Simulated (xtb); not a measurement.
# C7H5NO2SW (WCp(CO)2(NS)) at GFN2-xTB

Aim: a structure relaxation of C7H5NO2SW (WCp(CO)2(NS)). 

The results are computed with xtb 6.7.1 later snapshot.

### 1 The molecule

C7H5NO2SW: 17 atoms, total charge 0, spin state singlet. SMILES: `[O+]#[C-]->[W]1234(<-[C-]#[O+])(<-[N]#[S+])<-[cH]5[cH]->1[cH]->2[cH-]->3[cH]->45`. All atoms were displaced at random from a relaxed shape. The run starts from this shape.

Some bond lengths: W1–C2 2.486 Å, W1–C3 2.385 Å, C2–C3 1.381 Å, W1–C4 2.335 Å, C3–C4 1.382 Å, W1–C5 2.445 Å, C4–C5 1.275 Å, W1–C6 2.438 Å, C2–C6 1.385 Å, C5–C6 1.426 Å, W1–C12 2.026 Å, C12–O13 1.058 Å, W1–C14 1.948 Å, C14–O15 1.146 Å, W1–N16 1.867 Å, N16–S17 1.465 Å. Some angles: W1–C2–C3 69.6°, W1–C2–C6 71.8°, C3–C2–C6 108.0°, C2–W1–C3 32.9°, C2–W1–C4 55.3°, C2–W1–C5 52.9°, C2–W1–C6 32.7°, C2–W1–C12 104.1°, C2–W1–C14 156.1°, C2–W1–N16 104.7°.

### 2 A geometry optimisation at GFN2-xTB

The input, .CHRG:

```
0
```

The input, .UHF:

```
0
```

The input, xcontrol:

```
$opt
   engine=inertial
$end
```

The input, struc.tmol:

```
$coord
     -0.064647530723      0.099418491417     -1.443448403034  w
      1.255987571471     -1.825437641866      2.633446738233  c
     -1.346429863796     -1.703493615044      2.483799326424  c
     -2.050504023309      0.810068897843      2.432720029276  c
     -0.046052625657      2.116190903401      2.714459297196  c
      2.188076085182      0.619017586644      2.542720986990  c
      2.382831259586     -3.531576873484      2.657710821674  h
     -2.532214109737     -3.444290423788      2.442981242132  h
     -3.961621847665      1.473646226506      2.719032434418  h
      0.025001076629      4.268551164827      2.865542900860  h
      4.129883061802      1.183403191024      2.848270804081  h
      3.110734865530      0.031709604371     -3.582070355534  c
      4.672669096578      0.125080972189     -4.825718015412  o
     -1.463668472568      2.702799687007     -3.637647200860  c
     -2.186753276894      4.147778768202     -5.078185425662  o
     -1.378593002437     -2.586392557730     -3.317017369294  n
     -2.481153709850     -4.533528562022     -4.945715624326  s
$end
```

Started as:

```sh
$ xtb struc.tmol --gfn 2 -o normal --input xcontrol > out.txt 2> xtb.err
```

Output:

```text
* xtb version 6.7.1
[...]
          :  # basis functions                  65          :
[...]
          :  # electrons                        62          :
[...]
          :  Hamiltonian                  GFN2-xTB          :
[...]
          :  net charge                          0          :
          :  unpaired electrons                  0          :
[...]
   *** convergence criteria satisfied after 23 iterations ***
[...]
   *** GEOMETRY OPTIMIZATION CONVERGED AFTER 93 CYCLES ***
[...]
   *** convergence criteria satisfied after 4 iterations ***
[...]
         ::                     SUMMARY                     ::
         :::::::::::::::::::::::::::::::::::::::::::::::::::::
         :: total energy             -34.333990037012 Eh    ::
         :: gradient norm              0.000891269966 Eh/a0 ::
         :: HOMO-LUMO gap              1.432576299597 eV    ::
         ::.................................................::
         :: SCC energy               -34.771246668747 Eh    ::
         :: -> isotropic ES            0.015557308987 Eh    ::
         :: -> anisotropic ES          0.003057985534 Eh    ::
         :: -> anisotropic XC          0.012965700643 Eh    ::
         :: -> dispersion             -0.019114915986 Eh    ::
         :: repulsion energy           0.437256631735 Eh    ::
         :: add. restraining           0.000000000000 Eh    ::
         :: total charge               0.000000000000 e     ::
         :::::::::::::::::::::::::::::::::::::::::::::::::::::
[...]
        31        2.0000           -0.3644426              -9.9170 (HOMO)
        32                         -0.3117964              -8.4844 (LUMO)
[...]
     #   Z          covCN         q      C6AA      α(0)
     1  74          7.136    -0.089   433.937    37.861
     2   6          3.852    -0.029    21.062     6.527
     3   6          3.857    -0.016    20.825     6.490
     4   6          3.853    -0.028    21.035     6.523
     5   6          3.840    -0.028    21.038     6.525
     6   6          3.840    -0.022    20.939     6.510
     7   1          0.925     0.049     2.331     2.388
     8   1          0.925     0.051     2.303     2.373
     9   1          0.925     0.049     2.334     2.389
    10   1          0.925     0.051     2.313     2.378
    11   1          0.925     0.051     2.313     2.378
    12   6          1.805     0.162    27.287     8.441
    13   8          0.858    -0.143    17.158     5.554
    14   6          1.805     0.162    27.284     8.441
[...]
     #   Z sym  total        # sym  WBO       # sym  WBO       # sym  WBO
 ---------------------------------------------------------------------------
     1  74      7.053 --    16      1.634    12      1.206    14      1.205
                            17      0.718     5      0.345     6      0.341
                             3      0.332     4      0.329     2      0.317
                            13      0.239    15      0.238
     2   6      3.984 --     3      1.279     6      1.262     7      0.943
                             1      0.317
     3   6      3.987 --     4      1.294     2      1.279     8      0.937
                             1      0.332
     4   6      3.984 --     3      1.294     5      1.244     9      0.942
                             1      0.329
     5   6      3.983 --     6      1.294     4      1.244    10      0.936
                             1      0.345
     6   6      3.986 --     5      1.294     2      1.262    11      0.937
[...]
molecular dipole:
                 x           y           z       tot (Debye)
 q only:       -0.019      -0.015       0.987
   full:        0.004       0.032       1.834       4.663
molecular quadrupole (traceless):
[...]
          | TOTAL ENERGY              -34.333990037012 Eh   |
          | GRADIENT NORM               0.000891269966 Eh/α |
          | HOMO-LUMO GAP               1.432576299597 eV   |
           -------------------------------------------------
[...]
```

Standard error:

```text
normal termination of xtb
```

It took 1.7 s on 1 thread of Arm Neoverse V1, shared host.

Steps, from the record of the run:

| step | energy from the first frame kept (eV) |
| --- | --- |
| 0 | 0.0000 |
| 4 | -1.2263 |
| 8 | -1.3034 |
| 12 | -1.4274 |
| 16 | -1.4945 |
| 20 | -1.6128 |
| 24 | -1.6228 |
| 28 | -1.6390 |
| 32 | -1.6523 |
| 36 | -1.6741 |
| 40 | -1.6949 |
| 44 | -1.7055 |
| 48 | -1.7067 |
| 52 | -1.7073 |
| 56 | -1.7081 |
| 60 | -1.7092 |
| 64 | -1.7106 |
| 68 | -1.7118 |
| 72 | -1.7123 |
| 76 | -1.7131 |
| 80 | -1.7138 |
| 84 | -1.7144 |
| 88 | -1.7146 |
| 92 | -1.7147 |
| 93 | -1.7147 |

After the run. Some bond lengths: W1–C2 2.328 Å, W1–C3 2.325 Å, C2–C3 1.418 Å, W1–C4 2.327 Å, C3–C4 1.414 Å, W1–C5 2.345 Å, C4–C5 1.426 Å, W1–C6 2.348 Å, C2–C6 1.421 Å, C5–C6 1.413 Å, W1–C12 1.977 Å, C12–O13 1.147 Å, W1–C14 1.978 Å, C14–O15 1.147 Å, W1–N16 1.836 Å, N16–S17 1.511 Å. Some angles: W1–C2–C3 72.2°, W1–C2–C6 73.1°, C3–C2–C6 107.7°, C2–W1–C3 35.5°, C2–W1–C4 59.1°, C2–W1–C5 58.9°, C2–W1–C6 35.4°, C2–W1–C12 107.6°, C2–W1–C14 159.6°, C2–W1–N16 108.9°.

### 3 Outcome

Level: GFN2-xTB.

| quantity | value |
| --- | --- |
| total energy at the end | -34.33399 Eh |
| dipole moment | 4.66 D |
| HOMO energy | -9.92 eV |
| LUMO energy | -8.48 eV |
| HOMO–LUMO gap | 1.43 eV |
| dispersion energy | -50.19 kJ/mol |
| mean polarisability (D4 model) | 137.5 bohr³ |

What this shows: At the final geometry: Some bond lengths: W1–C2 2.328 Å, W1–C3 2.325 Å, C2–C3 1.418 Å, W1–C4 2.327 Å, C3–C4 1.414 Å, W1–C5 2.345 Å, C4–C5 1.426 Å, W1–C6 2.348 Å, C2–C6 1.421 Å, C5–C6 1.413 Å, W1–C12 1.977 Å, C12–O13 1.147 Å, W1–C14 1.978 Å, C14–O15 1.147 Å, W1–N16 1.836 Å, N16–S17 1.511 Å. Some angles: W1–C2–C3 72.2°, W1–C2–C6 73.1°, C3–C2–C6 107.7°, C2–W1–C3 35.5°, C2–W1–C4 59.1°, C2–W1–C5 58.9°, C2–W1–C6 35.4°, C2–W1–C12 107.6°, C2–W1–C14 159.6°, C2–W1–N16 108.9°. The optimisation took 93 steps and changed the energy by -1.715 eV.
